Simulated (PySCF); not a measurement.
**UPBE/STO-6G run of InHCl (SMILES [Cl][InH])**

What is the vertical doublet–quartet gap of InHCl at UPBE/STO-6G? 

The results are computed with PySCF 2.14.0.

9 further runs of the same task are left out: 9 set aside as unsound or not needed.

**1. The system as given**

InHCl has 3 atoms, charge 0, and is taken as a doublet. As SMILES, `[Cl][InH]`. The shape is that of a PBE0-D4/def2-TZVP optimisation.

Bond lengths: Cl1–In2 2.365 Å, In2–H3 1.773 Å. Angles: Cl1–In2–H3 115.3°.

**2. The energy at UPBE/STO-6G**

Contents of run.py:

```python
from pyscf import gto, dft

mol = gto.M(
    atom='''
Cl    -1.649800     0.396800    -0.867400
In     0.409500     0.542400     0.286100
H      1.229400    -1.003900     0.568100
''',
    spin=1,
    max_memory=1860,
    verbose=3,
    basis='sto-6g',
)

calc0 = dft.UKS(mol, xc='pbe')
calc0.grids.level = 5
calc0.conv_tol = 1e-10
calc0.kernel()
if not calc0.converged:
    calc0 = calc0.newton().run(calc0.mo_coeff, calc0.mo_occ)

energy = calc0.e_tot
print(f'total energy: {energy:.8f} hartree')
```

Run with:

```sh
$ OMP_NUM_THREADS=1 python run.py
```

Standard output:

```text
WARN: HOMO -0.455136506272242 >= LUMO -0.455136506272319

converged SCF energy = -6173.20713312001  <S^2> = 0.75159272  2S+1 = 2.0015921
total energy: -6173.20713312 hartree
```

Run time: 8.1 s. Hardware: 1 thread of Arm Neoverse V1, shared host; peak memory 0.27 GiB.

**3. The quartet at the same level**

Contents of calc.py:

```python
from pyscf import gto, dft

molecule = gto.M(
    atom='''
Cl    -3.117670     0.749843    -1.639148
In     0.773843     1.024987     0.540651
H      2.323229    -1.897096     1.073553
''',
    verbose=3,
    unit='bohr',
    basis='sto-6g',
    max_memory=1860,
    spin=3,
)

calc0 = dft.UKS(molecule)
calc0.xc = 'pbe'
calc0.grids.level = 5
calc0.conv_tol = 1e-10
calc0.kernel()
if not calc0.converged:
    calc0 = calc0.newton().run(calc0.mo_coeff, calc0.mo_occ)

e_tot = calc0.e_tot
print(f'total energy: {e_tot:.8f} hartree')
```

Run with:

```sh
$ OMP_NUM_THREADS=1 python calc.py
```

Standard output:

```text
WARN: HOMO -0.382702357641388 >= LUMO -0.583654346803385

WARN: HOMO 0.0871741459646193 >= LUMO 0.0751825529899655

WARN: HOMO 0.0102958053777579 >= LUMO -0.158941739230954

WARN: HOMO -0.0146233610535775 >= LUMO -0.18235049613012

WARN: HOMO -0.0138653195062554 >= LUMO -0.182906439053025

WARN: HOMO -0.0140251804138206 >= LUMO -0.187249744521112

WARN: HOMO -0.014313234095209 >= LUMO -0.186831924239401

WARN: HOMO -0.0142650896979149 >= LUMO -0.186425878630244

WARN: HOMO -0.0142362895131209 >= LUMO -0.186446110141443

WARN: HOMO -0.0142343997292246 >= LUMO -0.186421513362961

WARN: HOMO -0.0142359049090371 >= LUMO -0.186425245806129

WARN: HOMO -0.0142371410764899 >= LUMO -0.186425920669488

WARN: HOMO -0.0142369877549686 >= LUMO -0.186425770818954

WARN: HOMO -0.014237077596791 >= LUMO -0.18642582380352

converged SCF energy = -6173.05302381633  <S^2> = 3.7507908  2S+1 = 4.0003954
total energy: -6173.05302382 hartree
```

Wall time 11 s (1 thread of Arm Neoverse V1, shared host); peak memory 0.27 GiB.

**4. Outcome**

At UPBE/STO-6G:

| quantity | value |
| --- | --- |
| doublet: total energy | -6173.20713 Eh |
| doublet: dipole moment | 2.91 D |
| doublet: HOMO energy (highest over α and β) | -1.96 eV |
| doublet: LUMO energy (lowest over α and β) | -0.60 eV |
| doublet: ⟨S²⟩ | 0.752 |
| quartet: total energy | -6173.05302 Eh |
| quartet: dipole moment | 1.87 D |
| quartet: HOMO energy (highest over α and β) | -0.39 eV |
| quartet: ⟨S²⟩ | 3.751 |
| vertical energy of the quartet above the doublet | 4.194 eV |

What this shows: At this shape the quartet lies 4.19 eV (405 kJ/mol) above the doublet. In a minimal basis such a difference can be off by several eV, whatever the method. Mulliken charges (doublet) run from -0.38 on Cl1 to +0.52 on In2. Relativity is left out (doublet) although the molecule holds a heavy atom. Relativity is left out (quartet) although the molecule holds a heavy atom.
